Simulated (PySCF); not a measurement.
# CH₇BClNSi: core binding energies at several levels of theory, part 2 of 4

PySCF 2.14.0. Atoms count from 0. The steps go on from the part before.

### Step 5. X-ray photoelectron lines: PBE0, X2C

Job settings and geometry (Å):

```
{"job": {"kind": "xps", "xc": "PBE0"}, "charge": 0, "multiplicity": 1}
N     -2.002301     0.218711     0.686954
B     -1.003660    -0.580323     0.134289
Cl    -1.462535    -1.630379    -1.238785
C      0.486210    -0.563221     0.616309
Si     1.567838     0.485075    -0.521045
H     -1.832892     0.848104     1.459785
H     -2.951936     0.224660     0.339304
H      0.906969    -1.581871     0.606206
H      0.582911    -0.162022     1.639068
H      1.570520    -0.067020    -1.908300
H      1.052198     1.889328    -0.568516
H      2.976939     0.524890    -0.018896
```

Method: delta-SCF UKS PBE0, pcX-2 on the ionised atom, pcseg-1 elsewhere, spin-free X2C.

The program printed:

```text
ground state, core basis on atom 0 (N), 144 functions
  cycle   1  E = -873.08182783  |g| = 4.26e-01
  cycle   2  E = -873.07491465  |g| = 4.77e-01
  cycle   3  E = -873.12611557  |g| = 5.81e-02
  cycle   4  E = -873.12685475  |g| = 2.21e-02
  cycle   5  E = -873.12697262  |g| = 5.15e-03
  cycle   6  E = -873.12698065  |g| = 1.35e-03
  cycle   7  E = -873.12697864  |g| = 3.09e-04
  E(ground) = -873.12686065 Eh
hole in N 1s of atom 0
  cycle   1  E = -857.55332346  |g| = 1.87e+00
  cycle   2  E = -857.26204969  |g| = 1.82e+00
  cycle   3  E = -858.21426328  |g| = 2.80e-01
  cycle   4  E = -858.23722957  |g| = 1.23e-01
  cycle   5  E = -858.24595975  |g| = 1.95e-02
  cycle   6  E = -858.24614638  |g| = 5.37e-03
  cycle   7  E = -858.24616308  |g| = 1.94e-03
  cycle   8  E = -858.24616568  |g| = 7.30e-04
  cycle   9  E = -858.24616585  |g| = 2.60e-04
  E(ion) = -858.24600697 Eh   <S^2> = 0.7598   hole on atom = 1.000   binding energy = 404.929 eV
ground state, core basis on atom 1 (B), 144 functions
  cycle   1  E = -873.11292502  |g| = 5.07e-02
  cycle   2  E = -873.11283537  |g| = 3.22e-02
  cycle   3  E = -873.11301909  |g| = 1.76e-02
  cycle   4  E = -873.11308979  |g| = 2.82e-03
  cycle   5  E = -873.11309156  |g| = 1.75e-04
  E(ground) = -873.11310521 Eh
hole in B 1s of atom 1
  cycle   1  E = -865.47479709  |g| = 1.18e+00
  cycle   2  E = -864.25306974  |g| = 1.76e+00
  cycle   3  E = -865.80376982  |g| = 3.72e-01
  cycle   4  E = -865.88153223  |g| = 1.44e-01
  cycle   5  E = -865.88875984  |g| = 9.19e-02
  cycle   6  E = -865.89275033  |g| = 1.49e-02
  cycle   7  E = -865.89290178  |g| = 6.29e-03
  cycle   8  E = -865.89295357  |g| = 3.35e-03
  cycle   9  E = -865.89298171  |g| = 1.91e-03
  cycle  10  E = -865.89299326  |g| = 8.12e-04
  cycle  11  E = -865.89299429  |g| = 2.35e-04
  E(ion) = -865.89295192 Eh   <S^2> = 0.7753   hole on atom = 1.000   binding energy = 196.470 eV
ground state, core basis on atom 2 (Cl), 155 functions
  cycle   1  E = -873.30069492  |g| = 3.24e-01
  cycle   2  E = -873.30081894  |g| = 3.10e-02
  cycle   3  E = -873.30082936  |g| = 1.84e-02
  cycle   4  E = -873.30088038  |g| = 5.47e-03
  cycle   5  E = -873.30088696  |g| = 1.12e-03
  cycle   6  E = -873.30088809  |g| = 1.23e-04
  E(ground) = -873.30071995 Eh
hole in Cl 1s of atom 2
  cycle   1  E = -768.23346151  |g| = 5.51e+00
  cycle   2  E = -768.98225120  |g| = 1.94e+00
  cycle   3  E = -769.39292067  |g| = 4.82e-01
  cycle   4  E = -769.45461916  |g| = 2.14e-01
  cycle   5  E = -769.47410322  |g| = 6.42e-02
  cycle   6  E = -769.47572465  |g| = 1.13e-02
  cycle   7  E = -769.47578795  |g| = 3.43e-03
  cycle   8  E = -769.47579373  |g| = 4.40e-04
  E(ion) = -769.47556995 Eh   <S^2> = 0.7512   hole on atom = 1.000   binding energy = 2825.226 eV
hole in Cl 2p of atom 2
  cycle   1  E = -865.28419164  |g| = 1.66e+00
  cycle   2  E = -865.48375083  |g| = 1.05e+00
  cycle   3  E = -865.72837653  |g| = 1.59e-01
  cycle   4  E = -865.73436185  |g| = 1.15e-01
  cycle   5  E = -865.74018465  |g| = 1.72e-02
  cycle   6  E = -865.74031312  |g| = 5.46e-03
  cycle   7  E = -865.74032890  |g| = 6.37e-04
  cycle   8  E = -865.74032976  |g| = 2.38e-04
  E(ion) = -865.74009606 Eh   <S^2> = 0.7522   hole on atom = 1.001   binding energy = 205.735 eV
  2p3/2 = 205.099 eV   2p1/2 = 206.744 eV
ground state, core basis on atom 3 (C), 144 functions
  cycle   1  E = -873.11535076  |g| = 5.87e-02
  cycle   2  E = -873.11536307  |g| = 1.52e-02
  cycle   3  E = -873.11537514  |g| = 1.36e-02
  cycle   4  E = -873.11542387  |g| = 1.67e-03
  cycle   5  E = -873.11542327  |g| = 2.00e-04
  E(ground) = -873.11523578 Eh
hole in C 1s of atom 3
  cycle   1  E = -861.90693742  |g| = 1.52e+00
  cycle   2  E = -861.49307925  |g| = 1.63e+00
  cycle   3  E = -862.44199243  |g| = 2.73e-01
  cycle   4  E = -862.46867120  |g| = 1.20e-01
  cycle   5  E = -862.47519104  |g| = 2.84e-02
  cycle   6  E = -862.47552681  |g| = 7.71e-03
  cycle   7  E = -862.47555999  |g| = 2.20e-03
  cycle   8  E = -862.47556418  |g| = 8.34e-04
  cycle   9  E = -862.47556477  |g| = 3.04e-04
  E(ion) = -862.47537309 Eh   <S^2> = 0.7625   hole on atom = 1.000   binding energy = 289.525 eV
ground state, core basis on atom 4 (Si), 155 functions
  cycle   1  E = -873.18107387  |g| = 2.08e-01
  cycle   2  E = -873.18112959  |g| = 2.62e-02
  cycle   3  E = -873.18113314  |g| = 2.00e-02
  cycle   4  E = -873.18120737  |g| = 4.39e-03
  cycle   5  E = -873.18121072  |g| = 4.56e-04
  E(ground) = -873.18117377 Eh
hole in Si 1s of atom 4
  cycle   1  E = -804.32966653  |g| = 4.38e+00
  cycle   2  E = -804.83612385  |g| = 1.84e+00
  cycle   3  E = -805.30648160  |g| = 4.48e-01
  cycle   4  E = -805.39370507  |g| = 1.57e-01
  cycle   5  E = -805.40643607  |g| = 4.70e-02
  cycle   6  E = -805.40746478  |g| = 8.56e-03
  cycle   7  E = -805.40749354  |g| = 3.52e-03
  cycle   8  E = -805.40750022  |g| = 7.90e-04
  cycle   9  E = -805.40750002  |g| = 2.29e-04
  E(ion) = -805.40745978 Eh   <S^2> = 0.7519   hole on atom = 1.000   binding energy = 1844.217 eV
hole in Si 2p of atom 4
  cycle   1  E = -868.94014857  |g| = 1.22e+00
  cycle   2  E = -869.02791623  |g| = 8.73e-01
  cycle   3  E = -869.25877622  |g| = 1.20e-01
  cycle   4  E = -869.26585177  |g| = 5.50e-02
  cycle   5  E = -869.26715154  |g| = 2.11e-02
  cycle   6  E = -869.26736933  |g| = 3.15e-03
  cycle   7  E = -869.26737374  |g| = 1.32e-03
  cycle   8  E = -869.26737467  |g| = 5.00e-04
  cycle   9  E = -869.26737481  |g| = 1.94e-04
  E(ion) = -869.26734915 Eh   <S^2> = 0.7530   hole on atom = 1.002   binding energy = 106.501 eV
  2p3/2 = 106.298 eV   2p1/2 = 106.914 eV
```

It took 48 s on 1 thread of Arm Neoverse V1, shared host; peak memory 0.59 GiB.

The holes in one table. −ε is the ground-state orbital energy:

```tsv
hole	stands for	environment	ΔSCF (eV; 2p as the shell's mean)	−ε (eV)	⟨S²⟩
N1s on N0	N0	nitrogen bonded to B, 2 H	404.93	391.9	0.760
B1s on B1	B1	boron bonded to C, Cl, N	196.47	185.8	0.775
Cl1s on Cl2	Cl2	chlorine bonded to B	2825.23	2776.5	0.751
Cl2p on Cl2	Cl2	chlorine bonded to B	205.65	197.0	0.752
C1s on C3	C3	sp3 CH2 bonded to B and Si	289.53	278.0	0.763
Si1s on Si4	Si4	silicon bonded to C, 3 H	1844.22	1806.5	0.752
Si2p on Si4	Si4	silicon bonded to C, 3 H	106.50	99.4	0.753
```

With the spin-orbit splitting: Cl2 2p3/2 205.10, 2p1/2 206.74 eV; Si4 2p3/2 106.30, 2p1/2 106.91 eV. The table gives each 2p level as the mean over the whole 2p shell (two parts 2p3/2, one part 2p1/2), which differs a little from the single hole in the log.

### Step 6. Core holes by ΔSCF: PBE, X2C

Same as in step 5 but for these lines:

```diff
@@ -1,2 +1,2 @@
-{"job": {"kind": "xps", "xc": "PBE0"}, "charge": 0, "multiplicity": 1}
+{"job": {"kind": "xps", "xc": "PBE"}, "charge": 0, "multiplicity": 1}
 N     -2.002301     0.218711     0.686954
```

Method: delta-SCF UKS PBE, pcX-2 on the ionised atom, pcseg-1 elsewhere, spin-free X2C.

The program printed:

```text
ground state, core basis on atom 0 (N), 144 functions
  cycle   1  E = -872.96293391  |g| = 5.75e-01
  cycle   2  E = -872.83454331  |g| = 9.22e-01
  cycle   3  E = -873.04140312  |g| = 1.22e-01
  cycle   4  E = -873.04528884  |g| = 4.10e-02
  cycle   5  E = -873.04569655  |g| = 1.36e-02
  cycle   6  E = -873.04574318  |g| = 4.00e-03
  cycle   7  E = -873.04575003  |g| = 8.16e-04
  cycle   8  E = -873.04574872  |g| = 2.70e-04
  E(ground) = -873.04550981 Eh
hole in N 1s of atom 0
  cycle   1  E = -857.48350716  |g| = 1.88e+00
  cycle   2  E = -854.23669466  |g| = 2.82e+00
  cycle   3  E = -857.92862165  |g| = 5.79e-01
  cycle   4  E = -858.06848888  |g| = 4.18e-01
  cycle   5  E = -858.16286860  |g| = 1.60e-01
  cycle   6  E = -858.17724361  |g| = 3.86e-02
  cycle   7  E = -858.17808632  |g| = 1.46e-02
  cycle   8  E = -858.17819436  |g| = 5.30e-03
  cycle   9  E = -858.17821099  |g| = 7.53e-04
  cycle  10  E = -858.17821141  |g| = 2.25e-04
  E(ion) = -858.17791242 Eh   <S^2> = 0.7580   hole on atom = 1.000   binding energy = 404.568 eV
ground state, core basis on atom 1 (B), 144 functions
  cycle   1  E = -873.03137140  |g| = 6.06e-02
  cycle   2  E = -873.03100864  |g| = 4.54e-02
  cycle   3  E = -873.03125695  |g| = 3.41e-02
  cycle   4  E = -873.03153719  |g| = 7.41e-03
  cycle   5  E = -873.03155011  |g| = 6.76e-04
  cycle   6  E = -873.03154995  |g| = 2.27e-04
  E(ground) = -873.03149535 Eh
hole in B 1s of atom 1
  cycle   1  E = -865.40879960  |g| = 1.19e+00
  cycle   2  E = -862.57065948  |g| = 2.30e+00
  cycle   3  E = -865.63916506  |g| = 5.30e-01
  cycle   4  E = -865.71344385  |g| = 4.89e-01
  cycle   5  E = -865.82108930  |g| = 1.49e-01
  cycle   6  E = -865.83217469  |g| = 3.32e-02
  cycle   7  E = -865.83271957  |g| = 1.29e-02
  cycle   8  E = -865.83280460  |g| = 3.67e-03
  cycle   9  E = -865.83281407  |g| = 1.19e-03
  cycle  10  E = -865.83281407  |g| = 4.09e-04
  E(ion) = -865.83268759 Eh   <S^2> = 0.7698   hole on atom = 1.000   binding energy = 195.890 eV
ground state, core basis on atom 2 (Cl), 155 functions
  cycle   1  E = -873.22076786  |g| = 4.14e-01
  cycle   2  E = -873.22081468  |g| = 5.17e-02
  cycle   3  E = -873.22054961  |g| = 4.96e-02
  cycle   4  E = -873.22104147  |g| = 1.77e-02
  cycle   5  E = -873.22111103  |g| = 4.59e-03
  cycle   6  E = -873.22111878  |g| = 7.70e-04
  cycle   7  E = -873.22111770  |g| = 1.77e-04
  E(ground) = -873.22084825 Eh
hole in Cl 1s of atom 2
  cycle   1  E = -768.19852105  |g| = 5.56e+00
  cycle   2  E = -768.34378362  |g| = 2.44e+00
  cycle   3  E = -768.97095721  |g| = 1.01e+00
  cycle   4  E = -769.33265325  |g| = 4.89e-01
  cycle   5  E = -769.41433643  |g| = 2.83e-01
  cycle   6  E = -769.44950766  |g| = 4.79e-02
  cycle   7  E = -769.45046269  |g| = 2.54e-02
  cycle   8  E = -769.45080856  |g| = 2.99e-03
  cycle   9  E = -769.45081440  |g| = 6.97e-04
  cycle  10  E = -769.45081389  |g| = 1.08e-04
  E(ion) = -769.45047973 Eh   <S^2> = 0.7509   hole on atom = 1.000   binding energy = 2823.736 eV
hole in Cl 2p of atom 2
  cycle   1  E = -865.21692695  |g| = 1.67e+00
  cycle   2  E = -865.07339685  |g| = 1.41e+00
  cycle   3  E = -865.59995984  |g| = 3.79e-01
  cycle   4  E = -865.64780482  |g| = 2.49e-01
  cycle   5  E = -865.67395425  |g| = 7.36e-02
  cycle   6  E = -865.67648631  |g| = 2.71e-02
  cycle   7  E = -865.67687208  |g| = 3.03e-03
  cycle   8  E = -865.67687705  |g| = 9.51e-04
  cycle   9  E = -865.67687898  |g| = 3.07e-04
  E(ion) = -865.67653070 Eh   <S^2> = 0.7513   hole on atom = 1.001   binding energy = 205.291 eV
  2p3/2 = 204.629 eV   2p1/2 = 206.289 eV
ground state, core basis on atom 3 (C), 144 functions
  cycle   1  E = -873.03389993  |g| = 7.25e-02
  cycle   2  E = -873.03383520  |g| = 2.34e-02
  cycle   3  E = -873.03376935  |g| = 2.87e-02
  cycle   4  E = -873.03397780  |g| = 3.55e-03
  cycle   5  E = -873.03398004  |g| = 8.05e-04
  cycle   6  E = -873.03397981  |g| = 1.57e-04
  E(ground) = -873.03368335 Eh
hole in C 1s of atom 3
  cycle   1  E = -861.83734757  |g| = 1.53e+00
  cycle   2  E = -860.76234802  |g| = 2.08e+00
  cycle   3  E = -862.32919811  |g| = 4.02e-01
  cycle   4  E = -862.35974776  |g| = 3.12e-01
  cycle   5  E = -862.40534655  |g| = 7.53e-02
  cycle   6  E = -862.40757962  |g| = 3.12e-02
  cycle   7  E = -862.40813864  |g| = 4.55e-03
  cycle   8  E = -862.40814877  |g| = 1.38e-03
  cycle   9  E = -862.40814957  |g| = 2.84e-04
  E(ion) = -862.40785903 Eh   <S^2> = 0.7604   hole on atom = 1.000   binding energy = 289.143 eV
ground state, core basis on atom 4 (Si), 155 functions
  cycle   1  E = -873.10043868  |g| = 2.67e-01
  cycle   2  E = -873.10047112  |g| = 4.12e-02
  cycle   3  E = -873.10042624  |g| = 3.44e-02
  cycle   4  E = -873.10061609  |g| = 9.45e-03
  cycle   5  E = -873.10063953  |g| = 1.46e-03
  cycle   6  E = -873.10064029  |g| = 1.74e-04
  E(ground) = -873.10055282 Eh
hole in Si 1s of atom 4
  cycle   1  E = -804.28256101  |g| = 4.42e+00
  cycle   2  E = -803.04570704  |g| = 2.70e+00
  cycle   3  E = -803.46496102  |g| = 1.63e+00
  cycle   4  E = -805.26128200  |g| = 4.62e-01
  cycle   5  E = -805.28481755  |g| = 3.95e-01
  cycle   6  E = -805.36417092  |g| = 9.50e-02
  cycle   7  E = -805.36857662  |g| = 4.00e-02
  cycle   8  E = -805.36935780  |g| = 8.72e-03
  cycle   9  E = -805.36940014  |g| = 1.67e-03
  cycle  10  E = -805.36940117  |g| = 4.91e-04
  E(ion) = -805.36931122 Eh   <S^2> = 0.7515   hole on atom = 1.000   binding energy = 1843.061 eV
hole in Si 2p of atom 4
  cycle   1  E = -868.86904689  |g| = 1.23e+00
  cycle   2  E = -868.60547754  |g| = 1.23e+00
  cycle   3  E = -869.14646947  |g| = 2.91e-01
  cycle   4  E = -869.18709793  |g| = 1.62e-01
  cycle   5  E = -869.19555933  |g| = 8.17e-02
  cycle   6  E = -869.19897774  |g| = 1.55e-02
  cycle   7  E = -869.19911278  |g| = 3.75e-03
  cycle   8  E = -869.19911887  |g| = 1.35e-03
  cycle   9  E = -869.19912110  |g| = 4.90e-04
  E(ion) = -869.19904017 Eh   <S^2> = 0.7518   hole on atom = 1.002   binding energy = 106.166 eV
  2p3/2 = 105.961 eV   2p1/2 = 106.584 eV
```

It took 25 s on 1 thread of Arm Neoverse V1, shared host; peak memory 0.59 GiB.

The holes in one table. −ε is the ground-state orbital energy:

```tsv
hole	stands for	environment	ΔSCF (eV; 2p as the shell's mean)	−ε (eV)	⟨S²⟩
N1s on N0	N0	nitrogen bonded to B, 2 H	404.57	381.0	0.758
B1s on B1	B1	boron bonded to C, Cl, N	195.89	178.1	0.770
Cl1s on Cl2	Cl2	chlorine bonded to B	2823.74	2747.9	0.751
Cl2p on Cl2	Cl2	chlorine bonded to B	205.18	189.7	0.751
C1s on C3	C3	sp3 CH2 bonded to B and Si	289.14	268.8	0.760
Si1s on Si4	Si4	silicon bonded to C, 3 H	1843.06	1783.3	0.751
Si2p on Si4	Si4	silicon bonded to C, 3 H	106.17	93.9	0.752
```

With the spin-orbit splitting: Cl2 2p3/2 204.63, 2p1/2 206.29 eV; Si4 2p3/2 105.96, 2p1/2 106.58 eV. The table gives each 2p level as the mean over the whole 2p shell (two parts 2p3/2, one part 2p1/2), which differs a little from the single hole in the log.

### Step 7. X-ray photoelectron lines: HF, X2C

Same as in step 6 but for these lines:

```diff
@@ -1,2 +1,2 @@
-{"job": {"kind": "xps", "xc": "PBE"}, "charge": 0, "multiplicity": 1}
+{"job": {"kind": "xps", "xc": "HF"}, "charge": 0, "multiplicity": 1}
 N     -2.002301     0.218711     0.686954
```

Method: delta-SCF UKS HF, pcX-2 on the ionised atom, pcseg-1 elsewhere, spin-free X2C.

The program printed:

```text
ground state, core basis on atom 0 (N), 144 functions
  cycle   1  E = -871.36012450  |g| = 3.97e-01
  cycle   2  E = -871.41772297  |g| = 1.27e-01
  cycle   3  E = -871.42310021  |g| = 4.69e-02
  cycle   4  E = -871.42393084  |g| = 8.89e-03
  cycle   5  E = -871.42396399  |g| = 2.41e-03
  cycle   6  E = -871.42396738  |g| = 8.65e-04
  cycle   7  E = -871.42396777  |g| = 2.45e-04
  E(ground) = -871.42396777 Eh
hole in N 1s of atom 0
  cycle   1  E = -855.84658693  |g| = 1.84e+00
  cycle   2  E = -856.28495012  |g| = 9.72e-01
  cycle   3  E = -856.53081493  |g| = 1.01e-01
  cycle   4  E = -856.53452269  |g| = 2.11e-02
  cycle   5  E = -856.53499985  |g| = 1.17e-02
  cycle   6  E = -856.53519037  |g| = 4.60e-03
  cycle   7  E = -856.53522249  |g| = 1.53e-03
  cycle   8  E = -856.53522615  |g| = 3.90e-04
  E(ion) = -856.53522615 Eh   <S^2> = 0.7737   hole on atom = 1.000   binding energy = 405.143 eV
ground state, core basis on atom 1 (B), 144 functions
  cycle   1  E = -871.41040945  |g| = 3.10e-02
  cycle   2  E = -871.41056735  |g| = 8.82e-03
  cycle   3  E = -871.41058384  |g| = 3.45e-03
  cycle   4  E = -871.41058671  |g| = 4.39e-04
  E(ground) = -871.41058671 Eh
hole in B 1s of atom 1
  cycle   1  E = -863.75745121  |g| = 1.17e+00
  cycle   2  E = -863.98351959  |g| = 6.31e-01
  cycle   3  E = -864.15035990  |g| = 1.51e-01
  cycle   4  E = -864.16163926  |g| = 2.79e-02
  cycle   5  E = -864.16238456  |g| = 1.57e-02
  cycle   6  E = -864.16284713  |g| = 1.10e-02
  cycle   7  E = -864.16328302  |g| = 7.93e-03
  cycle   8  E = -864.16366071  |g| = 6.05e-03
  cycle   9  E = -864.16399410  |g| = 4.22e-03
  cycle  10  E = -864.16418227  |g| = 2.59e-03
  cycle  11  E = -864.16424743  |g| = 1.11e-03
  cycle  12  E = -864.16425664  |g| = 3.48e-04
  E(ion) = -864.16425664 Eh   <S^2> = 0.8712   hole on atom = 1.000   binding energy = 197.183 eV
ground state, core basis on atom 2 (Cl), 155 functions
  cycle   1  E = -871.59633045  |g| = 1.15e-01
  cycle   2  E = -871.59651391  |g| = 9.59e-03
  cycle   3  E = -871.59652186  |g| = 2.33e-03
  cycle   4  E = -871.59652287  |g| = 6.34e-04
  cycle   5  E = -871.59652308  |g| = 2.40e-04
  E(ground) = -871.59652308 Eh
hole in Cl 1s of atom 2
  cycle   1  E = -766.40962825  |g| = 5.42e+00
  cycle   2  E = -767.51168393  |g| = 1.13e+00
  cycle   3  E = -767.61974314  |g| = 1.01e-01
  cycle   4  E = -767.62159659  |g| = 1.81e-02
  cycle   5  E = -767.62172646  |g| = 5.20e-03
  cycle   6  E = -767.62174254  |g| = 1.63e-03
  cycle   7  E = -767.62174510  |g| = 6.00e-04
  cycle   8  E = -767.62174553  |g| = 2.26e-04
  E(ion) = -767.62174553 Eh   <S^2> = 0.7526   hole on atom = 1.000   binding energy = 2829.298 eV
hole in Cl 2p of atom 2
  cycle   1  E = -863.58982495  |g| = 1.63e+00
  cycle   2  E = -863.99194514  |g| = 5.45e-01
  cycle   3  E = -864.03422263  |g| = 3.21e-02
  cycle   4  E = -864.03471893  |g| = 1.39e-02
  cycle   5  E = -864.03483431  |g| = 5.62e-03
  cycle   6  E = -864.03487094  |g| = 2.18e-03
  cycle   7  E = -864.03487819  |g| = 8.10e-04
  cycle   8  E = -864.03487913  |g| = 3.38e-04
  E(ion) = -864.03487913 Eh   <S^2> = 0.7577   hole on atom = 1.001   binding energy = 205.763 eV
  2p3/2 = 205.210 eV   2p1/2 = 206.816 eV
ground state, core basis on atom 3 (C), 144 functions
  cycle   1  E = -871.41303239  |g| = 2.80e-02
  cycle   2  E = -871.41313461  |g| = 4.32e-03
  cycle   3  E = -871.41314093  |g| = 1.56e-03
  cycle   4  E = -871.41314180  |g| = 4.31e-04
  E(ground) = -871.41314180 Eh
hole in C 1s of atom 3
  cycle   1  E = -860.19988112  |g| = 1.50e+00
  cycle   2  E = -860.55399682  |g| = 7.82e-01
  cycle   3  E = -860.75952923  |g| = 1.05e-01
  cycle   4  E = -860.76410645  |g| = 2.16e-02
  cycle   5  E = -860.76456438  |g| = 1.39e-02
  cycle   6  E = -860.76487831  |g| = 7.04e-03
  cycle   7  E = -860.76499433  |g| = 2.00e-03
  cycle   8  E = -860.76500195  |g| = 7.10e-04
  cycle   9  E = -860.76500273  |g| = 2.81e-04
  E(ion) = -860.76500273 Eh   <S^2> = 0.7818   hole on atom = 1.000   binding energy = 289.751 eV
ground state, core basis on atom 4 (Si), 155 functions
  cycle   1  E = -871.47980375  |g| = 7.22e-02
  cycle   2  E = -871.47998111  |g| = 7.38e-03
  cycle   3  E = -871.47999155  |g| = 2.47e-03
  cycle   4  E = -871.47999334  |g| = 6.67e-04
  cycle   5  E = -871.47999354  |g| = 1.58e-04
  E(ground) = -871.47999354 Eh
hole in Si 1s of atom 4
  cycle   1  E = -802.54108834  |g| = 4.32e+00
  cycle   2  E = -803.49241942  |g| = 1.00e+00
  cycle   3  E = -803.58946400  |g| = 8.01e-02
  cycle   4  E = -803.59127857  |g| = 1.62e-02
  cycle   5  E = -803.59143399  |g| = 5.37e-03
  cycle   6  E = -803.59147311  |g| = 2.79e-03
  cycle   7  E = -803.59148734  |g| = 1.56e-03
  cycle   8  E = -803.59149458  |g| = 6.83e-04
  cycle   9  E = -803.59149603  |g| = 2.74e-04
  E(ion) = -803.59149603 Eh   <S^2> = 0.7550   hole on atom = 1.000   binding energy = 1847.340 eV
hole in Si 2p of atom 4
  cycle   1  E = -867.25300122  |g| = 1.20e+00
  cycle   2  E = -867.54334870  |g| = 3.94e-01
  cycle   3  E = -867.57129269  |g| = 2.89e-02
  cycle   4  E = -867.57184040  |g| = 1.14e-02
  cycle   5  E = -867.57197848  |g| = 5.84e-03
  cycle   6  E = -867.57204497  |g| = 3.18e-03
  cycle   7  E = -867.57206773  |g| = 1.51e-03
  cycle   8  E = -867.57207410  |g| = 5.47e-04
  cycle   9  E = -867.57207479  |g| = 2.20e-04
  E(ion) = -867.57207479 Eh   <S^2> = 0.7610   hole on atom = 1.002   binding energy = 106.340 eV
  2p3/2 = 106.145 eV   2p1/2 = 106.739 eV
```

It took 30 s on 1 thread of Arm Neoverse V1, shared host; peak memory 0.59 GiB.

Binding energies by hole, beside the orbital energy of the ground state; the difference holds orbital relaxation and, for a density functional, its self-interaction error:

```tsv
hole	stands for	environment	ΔSCF (eV; 2p as the shell's mean)	−ε (eV)	⟨S²⟩
N1s on N0	N0	nitrogen bonded to B, 2 H	405.14	423.9	0.774
B1s on B1	B1	boron bonded to C, Cl, N	197.18 (doubtful)	208.3	0.871
Cl1s on Cl2	Cl2	chlorine bonded to B	2829.30	2862.3	0.753
Cl2p on Cl2	Cl2	chlorine bonded to B	205.75	217.9	0.758
C1s on C3	C3	sp3 CH2 bonded to B and Si	289.75	305.1	0.782
Si1s on Si4	Si4	silicon bonded to C, 3 H	1847.34	1875.9	0.755
Si2p on Si4	Si4	silicon bonded to C, 3 H	106.34	115.0	0.761
```

Doubtful: the ion did not converge, its hole moved, or its ⟨S²⟩ is well above 0.75.

With the spin-orbit splitting: Cl2 2p3/2 205.21, 2p1/2 206.82 eV; Si4 2p3/2 106.14, 2p1/2 106.74 eV. The table gives each 2p level as the mean over the whole 2p shell (two parts 2p3/2, one part 2p1/2), which differs a little from the single hole in the log.

(Part 2 of 4 ends here.)
